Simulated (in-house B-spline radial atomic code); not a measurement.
# Po¹¹⁺: excited configurations in jj coupling

Wanted: excitation energies of Po¹¹⁺ as differences of total energies (ΔSCF).

The numbers are computed with in-house B-spline radial atomic code version 1 (Dirac-Hartree-Fock, average of configuration, Fermi nucleus, basis-set limit), except any that are marked as measured or tabulated.

## (1) Starting point

| Property | Result |
| --- | --- |
| element | polonium (Z = 84) |
| charge | +11 |
| electrons | 73 |
| configuration | 1s2 2s2 2p6 3s2 3p6 3d10 4s2 4p6 4d10 4f14 5s2 5p6 5d-4 5d+1 |
| Hamiltonian | Dirac-Coulomb |
| nucleus | Fermi, rms radius 5.563 fm |

In configurations, a minus sign after the shell means j = l − 1/2 and a plus sign j = l + 1/2; the count of electrons follows.

Settings, as recorded:

```ini
Z = 84
electrons = 73.0
configuration = 1s2 2s2 2p6 3s2 3p6 3d10 4s2 4p6 4d10 4f14 5s2 5p6 5d-4 5d+1
hamiltonian = dirac
method = hf
spin_polarised = False
nucleus = fermi
rms_radius = 5.5628
mass_number = 209
atomic_mass = 208.982430361
speed_of_light = 137.035999084
```

From the earlier run of the reference: total energy -22196.222182 hartree. Levels, eight at most:

| orbital | occupation | energy (eV) | <r> (bohr) |
| --- | --- | --- | --- |
| 4d5/2 | 6 | -678.93 | 0.4172 |
| 4f5/2 | 6 | -389.21 | 0.4218 |
| 4f7/2 | 8 | -382.38 | 0.4265 |
| 5s1/2 | 2 | -372.58 | 0.7983 |
| 5p1/2 | 2 | -323.43 | 0.8385 |
| 5p3/2 | 4 | -286.98 | 0.9038 |
| 5d3/2 | 4 | -213.81 | 1.018 |
| 5d5/2 | 1 | -208.36 | 1.042 |

## (2) 1s2 2s2 2p6 3s2 3p6 3d10 4s2 4p6 4d10 4f14 5s2 5p6 5d-4 6f+1

Settings: those of step 1 with these lines changed.

```diff
@@ -2,3 +2,3 @@
 electrons = 73.0
-configuration = 1s2 2s2 2p6 3s2 3p6 3d10 4s2 4p6 4d10 4f14 5s2 5p6 5d-4 5d+1
+configuration = 1s2 2s2 2p6 3s2 3p6 3d10 4s2 4p6 4d10 4f14 5s2 5p6 5d-4 6f+1
 hamiltonian = dirac
```

The program writes no log. Results of the run, from its result record (rounded, main fields):

```text
{
  "status": "converged",
  "scf [iteration, energy, orbital gradient]": [
    [1, -22175.7571389, 1.23],
    [2, -22188.3347934, 0.516],
    [3, -22191.3992234, 0.101],
    [4, -22191.532327, 0.0334],
    [5, -22191.5400458, 0.0116],
    [6, -22191.5414823, 0.00394],
    [7, -22191.5416361, 0.000113],
    [8, -22191.5416361, 1.82e-05],
    [9, -22191.5416361, 3.94e-07]
  ],
  "energy [hartree]": {"total": -22191.5416362, "kinetic": 26035.6950041, "nuclear": -55805.9039745, "coulomb": 7969.01812077, "exact_exchange": -390.350786526},
  "breit [hartree]": {"gaunt": 30.18785, "retardation": -3.197528, "frequency_dependence": -0.6365926},
  "qed [hartree]": {"self_energy": 23.12533, "uehling": -5.065207, "wichmann_kroll": 0.240847},
  "total_with_corrections [hartree]": -22146.8524275,
  "orbitals [hartree, bohr; first row names the columns]": [
    ["name", "occ", "eps", "<r>"],
    ["1s1/2", 2.0, -3452.242, 0.015539],
    ["2s1/2", 2.0, -634.83364, 0.064643],
    ["2p1/2", 2.0, -609.43551, 0.052984],
    ["2p3/2", 4.0, -518.99898, 0.062111],
    ["3s1/2", 2.0, -162.35443, 0.16784],
    ["3p1/2", 2.0, -150.92981, 0.15866],
    ["3p3/2", 4.0, -130.35338, 0.17516],
    ["3d3/2", 4.0, -111.92133, 0.15217],
    ["3d5/2", 6.0, -107.58112, 0.15721],
    ["4s1/2", 2.0, -44.807148, 0.36944],
    ["4p1/2", 2.0, -39.796966, 0.3701],
    ["4p3/2", 4.0, -34.590332, 0.4032],
    ["4d3/2", 4.0, -26.452, 0.40553],
    ["4d5/2", 6.0, -25.406229, 0.41708],
    ["4f5/2", 6.0, -14.768316, 0.42127],
    ["4f7/2", 8.0, -14.514646, 0.42572],
    ["5s1/2", 2.0, -14.089935, 0.79463],
    ["5p1/2", 2.0, -12.291368, 0.83377],
    ["5p3/2", 4.0, -10.890711, 0.89728],
    ["5d3/2", 4.0, -8.220887, 1.0055],
    ["6f7/2", 1.0, -2.9509779, 2.5753]
  ],
  "sum_r [bohr^k]": {"-1": 664.427, "1": 30.01331, "2": 25.46804},
  "energy_minus_base [hartree]": 4.68054597,
  "energy_minus_base_with_corrections [hartree]": 4.67947238
}
```

It took 0.87 s on 1 thread, shared host.

energy_minus_base is the energy less that of the reference run.

## (3) Configuration 1s2 2s2 2p6 3s2 3p6 3d10 4s2 4p6 4d10 4f-5 4f+8 5s2 5p6 5d-2 5d+3 9s1

Settings: those of step 2 with these lines changed.

```diff
@@ -2,3 +2,3 @@
 electrons = 73.0
-configuration = 1s2 2s2 2p6 3s2 3p6 3d10 4s2 4p6 4d10 4f14 5s2 5p6 5d-4 6f+1
+configuration = 1s2 2s2 2p6 3s2 3p6 3d10 4s2 4p6 4d10 4f-5 4f+8 5s2 5p6 5d-2 5d+3 9s1
 hamiltonian = dirac
```

Result record:

```text
{
  "status": "converged",
  "scf [iteration, energy, orbital gradient]": [
    [1, -22164.1783344, 1.32],
    [2, -22179.447879, 0.585],
    [3, -22183.3270064, 0.122],
    [4, -22183.5223533, 0.0398],
    [5, -22183.5345885, 0.0145],
    [6, -22183.5369797, 0.00366],
    [7, -22183.5370977, 0.000122],
    [8, -22183.5370978, 1.45e-05],
    [9, -22183.5370978, 6.13e-07]
  ],
  "energy [hartree]": {"total": -22183.5370978, "kinetic": 26028.3960637, "nuclear": -55729.5436966, "coulomb": 7904.18498635, "exact_exchange": -386.574451211},
  "breit [hartree]": {"gaunt": 30.18969, "retardation": -3.200028, "frequency_dependence": -0.637342},
  "qed [hartree]": {"self_energy": 23.131, "uehling": -5.065862, "wichmann_kroll": 0.240878},
  "total_with_corrections [hartree]": -22138.8442415,
  "orbitals [hartree, bohr; first row names the columns]": [
    ["name", "occ", "eps", "<r>"],
    ["1s1/2", 2.0, -3453.1713, 0.015539],
    ["2s1/2", 2.0, -635.8253, 0.064646],
    ["2p1/2", 2.0, -610.39309, 0.052986],
    ["2p3/2", 4.0, -520.00036, 0.062116],
    ["3s1/2", 2.0, -163.42557, 0.16783],
    ["3p1/2", 2.0, -151.97096, 0.15863],
    ["3p3/2", 4.0, -131.43266, 0.17515],
    ["3d3/2", 4.0, -112.92086, 0.15213],
    ["3d5/2", 6.0, -108.67558, 0.15719],
    ["4s1/2", 2.0, -45.723269, 0.36842],
    ["4p1/2", 2.0, -40.646126, 0.36905],
    ["4p3/2", 4.0, -35.478788, 0.40154],
    ["4d3/2", 4.0, -27.188289, 0.40407],
    ["4d5/2", 6.0, -26.307768, 0.41427],
    ["4f5/2", 5.0, -15.610308, 0.41513],
    ["4f7/2", 8.0, -15.413974, 0.42025],
    ["5s1/2", 2.0, -14.605198, 0.78645],
    ["5p1/2", 2.0, -12.613755, 0.82188],
    ["5p3/2", 4.0, -11.444028, 0.88642],
    ["5d3/2", 2.0, -8.5778162, 0.98808],
    ["5d5/2", 3.0, -8.4018848, 1.0098],
    ["9s1/2", 1.0, -1.6927558, 5.3476]
  ],
  "sum_r [bohr^k]": {"-1": 663.518, "1": 33.15601, "2": 50.3367},
  "energy_minus_base [hartree]": 12.6850843,
  "energy_minus_base_with_corrections [hartree]": 12.6876584
}
```

Run time: 0.97 s. Hardware: 1 thread, shared host.

## (4) 1s2 2s2 2p6 3s2 3p6 3d10 4s2 4p6 4d10 4f14 5s2 5p-1 5p+4 5d-4 5d+1 9f-1

Settings, as recorded:

```ini
Z = 84
electrons = 73.0
configuration = 1s2 2s2 2p6 3s2 3p6 3d10 4s2 4p6 4d10 4f14 5s2 5p-1 5p+4 5d-4 5d+1 9f-1
hamiltonian = dirac
method = hf
spin_polarised = False
nucleus = fermi
rms_radius = 5.5628
mass_number = 209
atomic_mass = 208.982430361
speed_of_light = 137.035999084
```

Result record:

```text
{
  "status": "converged",
  "scf [iteration, energy, orbital gradient]": [
    [1, -22169.2120186, 1.25],
    [2, -22182.1331048, 0.567],
    [3, -22185.3707434, 0.103],
    [4, -22185.5147005, 0.0338],
    [5, -22185.5238642, 0.0121],
    [6, -22185.5253867, 0.00453],
    [7, -22185.5255428, 0.000128],
    [8, -22185.5255429, 1.92e-05],
    [9, -22185.5255429, 5.43e-07]
  ],
  "energy [hartree]": {"total": -22185.5255429, "kinetic": 26026.3207588, "nuclear": -55759.7208691, "coulomb": 7936.60629776, "exact_exchange": -388.731730231},
  "breit [hartree]": {"gaunt": 30.16616, "retardation": -3.195521, "frequency_dependence": -0.6371767},
  "qed [hartree]": {"self_energy": 23.12407, "uehling": -5.064788, "wichmann_kroll": 0.2408223},
  "total_with_corrections [hartree]": -22140.857445,
  "orbitals [hartree, bohr; first row names the columns]": [
    ["name", "occ", "eps", "<r>"],
    ["1s1/2", 2.0, -3452.7659, 0.015539],
    ["2s1/2", 2.0, -635.30238, 0.064642],
    ["2p1/2", 2.0, -609.89629, 0.052984],
    ["2p3/2", 4.0, -519.47349, 0.06211],
    ["3s1/2", 2.0, -162.80834, 0.16783],
    ["3p1/2", 2.0, -151.37013, 0.15868],
    ["3p3/2", 4.0, -130.80966, 0.17515],
    ["3d3/2", 4.0, -112.37338, 0.15217],
    ["3d5/2", 6.0, -108.04036, 0.1572],
    ["4s1/2", 2.0, -45.247667, 0.36936],
    ["4p1/2", 2.0, -40.209591, 0.37049],
    ["4p3/2", 4.0, -35.034749, 0.40298],
    ["4d3/2", 4.0, -26.881998, 0.40507],
    ["4d5/2", 6.0, -25.85682, 0.41671],
    ["4f5/2", 6.0, -15.201692, 0.4202],
    ["4f7/2", 8.0, -14.955638, 0.4252],
    ["5s1/2", 2.0, -14.38853, 0.79265],
    ["5p1/2", 1.0, -12.694043, 0.82975],
    ["5p3/2", 4.0, -11.264096, 0.89396],
    ["5d3/2", 4.0, -8.4766752, 1.0026],
    ["5d5/2", 1.0, -8.3420165, 1.0209],
    ["9f5/2", 1.0, -1.1428179, 7.4037]
  ],
  "sum_r [bohr^k]": {"-1": 663.8772, "1": 34.98098, "2": 79.80975},
  "energy_minus_base [hartree]": 10.6966393,
  "energy_minus_base_with_corrections [hartree]": 10.6744548
}
```

Run time: 0.98 s. Hardware: 1 thread, shared host.

## (5) Configuration 1s2 2s2 2p6 3s2 3p6 3d10 4s2 4p6 4d-4 4d+5 4f14 5s2 5p6 5d-1 5d+4 7d-1

Settings, as recorded:

```ini
Z = 84
electrons = 73.0
configuration = 1s2 2s2 2p6 3s2 3p6 3d10 4s2 4p6 4d-4 4d+5 4f14 5s2 5p6 5d-1 5d+4 7d-1
hamiltonian = dirac
method = hf
spin_polarised = False
nucleus = fermi
rms_radius = 5.5628
mass_number = 209
atomic_mass = 208.982430361
speed_of_light = 137.035999084
```

Result record:

```text
{
  "status": "converged",
  "scf [iteration, energy, orbital gradient]": [
    [1, -22153.8930403, 1.32],
    [2, -22169.4216667, 0.59],
    [3, -22173.4122527, 0.121],
    [4, -22173.608611, 0.0394],
    [5, -22173.6213664, 0.0146],
    [6, -22173.6240383, 0.00385],
    [7, -22173.6241689, 0.00187],
    [8, -22173.6241693, 0.00156],
    [9, -22173.6241698, 0.00152],
    [10, -22173.624171, 5.29e-05],
    [11, -22173.624171, 4.58e-06],
    [12, -22173.624171, 5.5e-07]
  ],
  "energy [hartree]": {"total": -22173.624171, "kinetic": 26018.0576544, "nuclear": -55716.2542925, "coulomb": 7910.43840482, "exact_exchange": -385.865937836},
  "breit [hartree]": {"gaunt": 30.16252, "retardation": -3.194532, "frequency_dependence": -0.637051},
  "qed [hartree]": {"self_energy": 23.12927, "uehling": -5.065914, "wichmann_kroll": 0.2408807},
  "total_with_corrections [hartree]": -22128.9544597,
  "orbitals [hartree, bohr; first row names the columns]": [
    ["name", "occ", "eps", "<r>"],
    ["1s1/2", 2.0, -3453.3316, 0.015539],
    ["2s1/2", 2.0, -635.90852, 0.064639],
    ["2p1/2", 2.0, -610.50918, 0.05298],
    ["2p3/2", 4.0, -520.07877, 0.062106],
    ["3s1/2", 2.0, -163.31231, 0.16779],
    ["3p1/2", 2.0, -151.89507, 0.15861],
    ["3p3/2", 4.0, -131.30675, 0.17509],
    ["3d3/2", 4.0, -112.88269, 0.15213],
    ["3d5/2", 6.0, -108.54648, 0.15729],
    ["4s1/2", 2.0, -45.551627, 0.36847],
    ["4p1/2", 2.0, -40.556852, 0.36914],
    ["4p3/2", 4.0, -35.248289, 0.40171],
    ["4d3/2", 4.0, -27.156397, 0.40404],
    ["4d5/2", 5.0, -26.181493, 0.4126],
    ["4f5/2", 6.0, -15.496837, 0.41511],
    ["4f7/2", 8.0, -15.200712, 0.42111],
    ["5s1/2", 2.0, -14.481127, 0.78656],
    ["5p1/2", 2.0, -12.429192, 0.82043],
    ["5p3/2", 4.0, -11.354893, 0.8869],
    ["5d3/2", 1.0, -8.3797926, 0.98917],
    ["5d5/2", 4.0, -8.2755618, 1.0127],
    ["7d3/2", 1.0, -2.7344217, 3.2085]
  ],
  "sum_r [bohr^k]": {"-1": 663.3598, "1": 31.05114, "2": 30.12934},
  "energy_minus_base [hartree]": 22.5980111,
  "energy_minus_base_with_corrections [hartree]": 22.5774402
}
```

Wall time 1.1 s (1 thread, shared host).

## (6) Energies above the reference

| net move | configuration | energy above the reference (eV) | with Breit, QED, recoil (eV) | largest <r> (bohr) |
| --- | --- | --- | --- | --- |
| 5d5/2 → 6f7/2 | 1s2 2s2 2p6 3s2 3p6 3d10 4s2 4p6 4d10 4f14 5s2 5p6 5d-4 6f+1 | 127.36 | 127.33 | 2.58 |
| 5p1/2 → 9f5/2 | 1s2 2s2 2p6 3s2 3p6 3d10 4s2 4p6 4d10 4f14 5s2 5p-1 5p+4 5d-4 5d+1 9f-1 | 291.07 | 290.47 | 7.40 |
| 4f5/2, 2×5d3/2 → 2×5d5/2, 9s | 1s2 2s2 2p6 3s2 3p6 3d10 4s2 4p6 4d10 4f-5 4f+8 5s2 5p6 5d-2 5d+3 9s1 | 345.18 | 345.25 | 5.35 |
| 4d5/2, 3×5d3/2 → 3×5d5/2, 7d3/2 | 1s2 2s2 2p6 3s2 3p6 3d10 4s2 4p6 4d-4 4d+5 4f14 5s2 5p6 5d-1 5d+4 7d-1 | 614.92 | 614.36 | 3.21 |

What this shows: At the bottom stands 5d5/2 → 6f7/2 (127.36 eV), at the top 4d5/2, 3×5d3/2 → 3×5d5/2, 7d3/2 (614.92 eV). 3 of them lie more than 2 % above the ionisation threshold that Koopmans' theorem gives (208.36 eV), where such states can decay by emitting an electron. Two partly filled shells share a symmetry and can mix in the average, which may lower the energy, for: 4d5/2, 3×5d3/2 → 3×5d5/2, 7d3/2. These are averages over configurations, without correlation, not spectroscopic levels.
